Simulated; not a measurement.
# interstitial Li in Zn: molecular dynamics, part 2 of 3

The plan is to see whether the interstitial stays in its void or moves on. The start is relaxed first. Runs: 100 steps of 1 fs at constant energy, with velocities drawn for 1800 K; 140 steps of 1 fs at constant energy, with velocities drawn for 1260 K. The host cell (hcp) has 12 atoms; the extra atom is the last.

DFT PBE, plane waves, PAW, scalar-relativistic, no spin polarisation. Earlier steps stand in the parts before.

### 7 Frames from the trajectory

Extended XYZ, with forces in eV/Å:

```xyz
13
Lattice="5.320 0.000 0.000 -3.990 6.911 0.000 0.000 0.000 4.937" Properties=species:S:1:pos:R:3:forces:R:3 pbc="T T T" time_fs=12.0 T=1531 dE=0.4179
Zn   -0.406    0.077   -0.136   -0.739   -0.355   -0.687
Zn    0.112    1.052    2.046    0.112    0.427    0.482
Zn   -1.722    2.714    0.466    0.260    0.172   -0.214
Zn   -0.994    3.851    2.744   -0.403   -0.512    0.005
Zn   -3.407    4.355   -1.210   -0.024   -0.037    0.449
Zn   -2.099    6.438    3.631    0.069   -0.301   -0.787
Zn    2.346    0.623    0.811    0.416    0.044    0.284
Zn    3.036    1.620    3.041    0.366    0.290    0.177
Zn    0.733    2.179   -0.635   -0.068    0.512   -0.075
Zn    1.365    3.221    1.683   -0.158    0.057   -0.575
Zn   -0.437    4.827    0.128    0.342   -0.067   -0.187
Zn    0.245    5.866    2.299    0.000    0.378    0.258
Li    2.558    5.445    0.966   -0.173   -0.609    0.870
13
Lattice="5.320 0.000 0.000 -3.990 6.911 0.000 0.000 0.000 4.937" Properties=species:S:1:pos:R:3:forces:R:3 pbc="T T T" time_fs=25.0 T=1029 dE=1.1960
Zn   -0.330    0.110   -0.017   -1.311   -0.579   -1.376
Zn    0.074    1.012    2.094    0.237    0.913    1.126
Zn   -1.754    2.696    0.469    0.529    0.260   -0.349
Zn   -0.947    3.897    2.754   -0.758   -0.948    0.069
Zn   -3.407    4.369   -1.352    0.243    0.251    1.210
Zn   -2.067    6.449    3.711    0.116   -0.512   -1.385
Zn    2.256    0.670    0.784    0.661   -0.115    0.650
Zn    2.986    1.615    2.962    0.608    0.337    0.403
Zn    0.752    2.173   -0.626   -0.193    0.895   -0.226
Zn    1.376    3.189    1.721   -0.526   -0.317   -1.267
Zn   -0.472    4.841    0.131    0.523   -0.120   -0.322
Zn    0.310    5.805    2.247   -0.085    0.675    0.383
Li    2.527    5.394    0.858   -0.044   -0.740    1.085
13
Lattice="5.320 0.000 0.000 -3.990 6.911 0.000 0.000 0.000 4.937" Properties=species:S:1:pos:R:3:forces:R:3 pbc="T T T" time_fs=38.0 T=723 dE=1.6718
Zn   -0.286    0.129    0.070   -1.310   -0.772   -1.680
Zn    0.042    0.995    2.169    0.289    1.099    1.422
Zn   -1.772    2.683    0.464    0.759    0.266   -0.452
Zn   -0.918    3.921    2.766   -0.907   -1.138    0.083
Zn   -3.402    4.390   -1.465    0.575    0.493    2.096
Zn   -2.032    6.448    3.758    0.027   -0.698   -1.395
Zn    2.181    0.714    0.773    0.692   -0.527    0.807
Zn    2.951    1.618    2.894    0.746    0.201    0.747
Zn    0.766    2.190   -0.622   -0.354    1.017   -0.343
Zn    1.372    3.150    1.727   -1.013   -0.784   -1.590
Zn   -0.494    4.852    0.127    0.577   -0.164   -0.321
Zn    0.372    5.761    2.205   -0.411    0.882    0.405
Li    2.490    5.191    0.982    0.331    0.126    0.219
13
Lattice="5.320 0.000 0.000 -3.990 6.911 0.000 0.000 0.000 4.937" Properties=species:S:1:pos:R:3:forces:R:3 pbc="T T T" time_fs=50.0 T=592 dE=1.8749
Zn   -0.274    0.130    0.113   -1.063   -0.632   -1.516
Zn    0.019    1.002    2.268    0.249    0.802    1.085
Zn   -1.773    2.678    0.450    0.834    0.177   -0.512
Zn   -0.912    3.918    2.779   -0.753   -1.070    0.031
Zn   -3.385    4.418   -1.523    0.513    0.095    2.441
Zn   -2.000    6.431    3.771    0.007   -0.494   -1.192
Zn    2.127    0.743    0.779    0.621   -0.854    0.595
Zn    2.935    1.625    2.847    0.758    0.102    1.069
Zn    0.772    2.227   -0.626   -0.412    0.933   -0.344
Zn    1.348    3.097    1.700   -1.239   -0.650   -1.159
Zn   -0.502    4.858    0.115    0.645   -0.202   -0.203
Zn    0.420    5.739    2.174   -0.741    0.901    0.335
Li    2.522    5.024    1.147    0.582    0.892   -0.628
13
Lattice="5.320 0.000 0.000 -3.990 6.911 0.000 0.000 0.000 4.937" Properties=species:S:1:pos:R:3:forces:R:3 pbc="T T T" time_fs=62.0 T=742 dE=1.6422
Zn   -0.285    0.118    0.125   -0.790   -0.257   -1.175
Zn    0.001    1.025    2.391    0.155    0.175    0.370
Zn   -1.756    2.676    0.425    0.678    0.033   -0.443
Zn   -0.920    3.893    2.792   -0.431   -0.843   -0.070
Zn   -3.358    4.449   -1.531    0.140   -0.516    1.964
Zn   -1.967    6.405    3.758    0.077   -0.059   -0.928
Zn    2.087    0.755    0.798    0.547   -0.993    0.179
Zn    2.935    1.635    2.823    0.601    0.126    1.208
Zn    0.769    2.284   -0.637   -0.298    0.771   -0.230
Zn    1.298    3.032    1.649   -0.829    0.365   -0.456
Zn   -0.495    4.861    0.099    0.868   -0.252   -0.130
Zn    0.453    5.735    2.151   -0.812    0.663    0.293
Li    2.657    5.019    1.202    0.094    0.786   -0.583
13
Lattice="5.320 0.000 0.000 -3.990 6.911 0.000 0.000 0.000 4.937" Properties=species:S:1:pos:R:3:forces:R:3 pbc="T T T" time_fs=75.0 T=903 dE=1.3909
Zn   -0.315    0.099    0.109   -0.502    0.136   -0.842
Zn   -0.015    1.054    2.531    0.099   -0.578   -0.452
Zn   -1.723    2.675    0.387    0.276   -0.069   -0.200
Zn   -0.941    3.846    2.804   -0.172   -0.442   -0.295
Zn   -3.325    4.470   -1.494   -0.263   -0.796    1.019
Zn   -1.929    6.375    3.722    0.211    0.384   -0.716
Zn    2.056    0.744    0.823    0.534   -0.768   -0.196
Zn    2.949    1.649    2.825    0.194    0.192    1.054
Zn    0.760    2.364   -0.655    0.002    0.598   -0.097
Zn    1.225    2.970    1.582   -0.163    1.241    0.289
Zn   -0.467    4.857    0.079    1.161   -0.355   -0.140
Zn    0.470    5.748    2.134   -0.709    0.323    0.421
Li    2.815    5.179    1.147   -0.668    0.134    0.152
13
Lattice="5.320 0.000 0.000 -3.990 6.911 0.000 0.000 0.000 4.937" Properties=species:S:1:pos:R:3:forces:R:3 pbc="T T T" time_fs=88.0 T=887 dE=1.4170
Zn   -0.358    0.083    0.073   -0.272    0.352   -0.534
Zn   -0.028    1.069    2.661    0.198   -1.088   -1.137
Zn   -1.682    2.672    0.345   -0.138   -0.130    0.141
Zn   -0.965    3.788    2.809   -0.066    0.087   -0.576
Zn   -3.298    4.472   -1.431   -0.470   -0.661    0.410
Zn   -1.886    6.355    3.668    0.307    0.593   -0.527
Zn    2.039    0.715    0.844    0.549   -0.083   -0.359
Zn    2.967    1.667    2.852   -0.350    0.185    0.627
Zn    0.750    2.459   -0.675    0.302    0.340   -0.088
Zn    1.148    2.938    1.523    0.289    1.384    1.007
Zn   -0.412    4.844    0.056    0.916   -0.335    0.033
Zn    0.469    5.768    2.127   -0.621    0.073    0.563
Li    2.833    5.367    1.117   -0.644   -0.718    0.440
13
Lattice="5.320 0.000 0.000 -3.990 6.911 0.000 0.000 0.000 4.937" Properties=species:S:1:pos:R:3:forces:R:3 pbc="T T T" time_fs=100.0 T=858 dE=1.4610
Zn   -0.404    0.075    0.027   -0.113    0.366   -0.099
Zn   -0.035    1.060    2.756    0.430   -1.127   -1.577
Zn   -1.647    2.667    0.309   -0.387   -0.200    0.440
Zn   -0.990    3.736    2.802   -0.054    0.567   -0.718
Zn   -3.284    4.459   -1.363   -0.292   -0.200    0.104
Zn   -1.840    6.348    3.607    0.256    0.449   -0.253
Zn    2.035    0.686    0.855    0.475    0.262   -0.331
Zn    2.976    1.688    2.892   -0.756    0.060    0.194
Zn    0.748    2.553   -0.696    0.388   -0.168   -0.189
Zn    1.082    2.939    1.490    0.546    1.061    1.466
Zn   -0.340    4.826    0.035    0.356   -0.123    0.241
Zn    0.454    5.789    2.132   -0.678   -0.029    0.588
Li    2.722    5.404    1.171   -0.172   -0.917    0.133
```

Reading of run 1. The temperature starts at 1800 K and averages 815 K in the second half, where it ranges from 592 to 911 K; a mean near half the start is what vibrations about a minimum give, since they share energy equally between motion and strain. The total energy strays from its start by at most 0.05 meV/atom, under 0.1 % of the mean kinetic energy, which is good for a step of 1 fs. The farthest move is 0.77 Å against a mean nearest distance of 2.5 Å: a large displacement, and the run is too short to tell whether atoms leave their places. The interstitial Li13 strays up to 0.39 Å from where this run began and ends 0.18 Å from it (the host's drift taken out), so it has kept its site.

### 8 Run 2

140 steps of 1 fs at constant energy, with velocities drawn for 1260 K, starting from the last frame of an earlier run, with new velocities.

input.yaml

```yaml
accuracy: low
crystal:
  lattice:
    - [5.32, 0.0, 0.0]
    - [-3.99, 6.910883, 0.0]
    - [0.0, 0.0, 4.93696]
  atoms:
    - { symbol: Zn, position: [-0.06778201, 0.01090076, 0.00550002] }
    - { symbol: Zn, position: [0.10843589, 0.15340022, 0.55819179] }
    - { symbol: Zn, position: [-0.02017541, 0.38591864, 0.06258185] }
    - { symbol: Zn, position: [0.21948192, 0.5406287, 0.56748437] }
    - { symbol: Zn, position: [-0.13328359, 0.64524367, -0.27603702] }
    - { symbol: Zn, position: [0.34311294, 0.91860855, 0.73055639] }
    - { symbol: Zn, position: [0.45698687, 0.09922385, 0.17318685] }
    - { symbol: Zn, position: [0.74257954, 0.24421025, 0.5857777] }
    - { symbol: Zn, position: [0.41764447, 0.36948042, -0.14096509] }
    - { symbol: Zn, position: [0.52230761, 0.42521518, 0.30177051] }
    - { symbol: Zn, position: [0.45979157, 0.69828828, 0.00701173] }
    - { symbol: Zn, position: [0.71355889, 0.83764606, 0.43189479] }
    - { symbol: Li, position: [1.09817202, 0.78202346, 0.23709002] }
basis:
  ecutwfc: 420.0
kpoints:
  mp_grid: { grid: [2, 2, 2] }
hamiltonian:
  xc: pbe
scf:
  occupations: { method: fermi_dirac, width: 0.05 }
  lower_state_search: "off"
md:
  timestep: 1
  n_steps: 140
  ensemble: nve
  temperature: 1260.0
  initial_velocities: maxwell_boltzmann
  seed: 484080
```

Command:

```
$ dft run input.yaml --threads 1 --pin off --max-ram 3072MiB --backend cpu --events-out ev --progress --plain --runs-dir out
```

Log, shortened:

```text
Warning: md: disabling space-group detection — thermal motion breaks the input geometry's symmetry, so no spatial operation reduces the k-mesh or symmetrises the density; time reversal is kept, so that k and −k are solved as one point where they differ and the mesh holds both, and exact [...]
Warning: RAYON_NUM_THREADS=1 ignored (pool sized by the plan → 1); use --threads N
[...]
Pseudopotentials: kind: paw
Pseudopotential: Zn, paw, valence charge 12, recommended cutoff 420 eV (normal), Zn.paw
Pseudopotential: Li, paw, valence charge 3, recommended cutoff 420 eV (normal), Li.paw
[...]
md step    16: t =    16.00 fs  T =   972.3 K  F+E_penalty+E_count = -40031.50306750 eV  E_kin = 1.508166 eV  conserved = -40029.99490167 eV  (3 SCF iters)
[...]
md step    24: t =    24.00 fs  T =   791.8 K  F+E_penalty+E_count = -40031.22284224 eV  E_kin = 1.228109 eV  conserved = -40029.99473356 eV  (2 SCF iters)
[...]
md step    32: t =    32.00 fs  T =   738.6 K  F+E_penalty+E_count = -40031.14055302 eV  E_kin = 1.145727 eV  conserved = -40029.99482594 eV  (3 SCF iters)
md step    33: t =    33.00 fs  T =   739.3 K  F+E_penalty+E_count = -40031.14162758 eV  E_kin = 1.146792 eV  conserved = -40029.99483523 eV  (4 SCF iters)
```

### 9 The log goes on: dynamics from the last frame of the run before

Output, continued, shortened:

```text
md step    34: t =    34.00 fs  T =   741.2 K  F+E_penalty+E_count = -40031.14455243 eV  E_kin = 1.149711 eV  conserved = -40029.99484193 eV  (2 SCF iters)
[...]
md step    53: t =    53.00 fs  T =   974.8 K  F+E_penalty+E_count = -40031.50686333 eV  E_kin = 1.512035 eV  conserved = -40029.99482812 eV  (4 SCF iters)
[...]
  atom   4  Zn     0.98659992     0.40433311     0.10214729
  atom   5  Zn    -1.75568364     0.35084731    -0.85655816
  atom   6  Zn    -1.52079094     0.06781412     0.94757776
  atom   7  Zn    -0.95534142     0.99468801    -0.91065804
  atom   8  Zn    -0.17196558     0.12651524    -0.36973262
[...]
--- MD trajectory: 140 steps, t = 0.0 → 140.0 fs ---
  final state: T = 1159.2 K   F+E_penalty+E_count = -40031.79298426 eV   E_kin = 1.798045 eV
  conserved energy: peak-to-peak 4.675e-4 eV (3.596e-5 eV/atom) over 140.0 fs
```

It took 8.1 min on 1 thread of Intel Xeon Platinum 8488C (Sapphire Rapids), shared host; peak memory 0.61 GiB.

### 10 What the atoms did

One step in 6; energies are changes from step 0; msd is the mean square displacement from the start, the centre of mass held:

```
time (fs)  T (K)  potential energy change (meV/atom)  total energy change (meV/atom)  msd Zn (Å²)  msd Li (Å²)
      0.0   1260                                 0.0                            0.00        0.000        0.000
      6.0   1210                                 5.9                            0.00        0.002        0.012
     12.0   1083                                21.1                            0.00        0.006        0.040
     18.0    918                                40.8                            0.02        0.013        0.064
     24.0    792                                55.9                            0.03        0.021        0.070
     30.0    741                                61.9                            0.02        0.030        0.066
     36.0    748                                61.1                            0.02        0.038        0.077
     42.0    793                                55.7                            0.02        0.045        0.116
     48.0    876                                45.9                            0.02        0.051        0.170
     54.0    998                                31.3                            0.02        0.058        0.213
     60.0   1149                                13.3                            0.02        0.064        0.222
     66.0   1307                                -5.6                            0.01        0.072        0.189
     72.0   1446                               -22.2                            0.01        0.082        0.130
     78.0   1538                               -33.2                            0.00        0.094        0.070
     84.0   1567                               -36.6                            0.01        0.108        0.038
     90.0   1534                               -32.7                            0.01        0.125        0.047
     96.0   1455                               -23.3                            0.01        0.143        0.096
    102.0   1344                               -10.0                            0.01        0.163        0.170
    108.0   1222                                 4.5                            0.02        0.183        0.239
    114.0   1138                                14.6                            0.03        0.204        0.269
    120.0   1128                                15.8                            0.03        0.224        0.246
    126.0   1164                                11.4                            0.01        0.243        0.190
    132.0   1187                                 8.7                            0.01        0.261        0.136
    138.0   1171                                10.7                            0.01        0.277        0.110
    140.0   1159                                12.0                            0.01        0.282        0.107
```

time (fs), T (K) and a bar:
```
      0.0       1260 ###################
      6.0       1210 #################
     12.0       1083 ############
     18.0        918 ######
     24.0        792 ##
     30.0        741 
     37.0        753 
     43.0        804 ##
     49.0        893 ######
     55.0       1021 ##########
     61.0       1175 ################
     67.0       1332 ######################
     73.0       1465 ##########################
     79.0       1547 #############################
     85.0       1565 ##############################
     91.0       1524 #############################
     97.0       1439 #########################
    103.0       1323 #####################
    110.0       1187 ################
    116.0       1126 ##############
    122.0       1138 ##############
    128.0       1176 ################
    134.0       1185 ################
    140.0       1159 ###############
```

(Continued in part 3 of 3.)
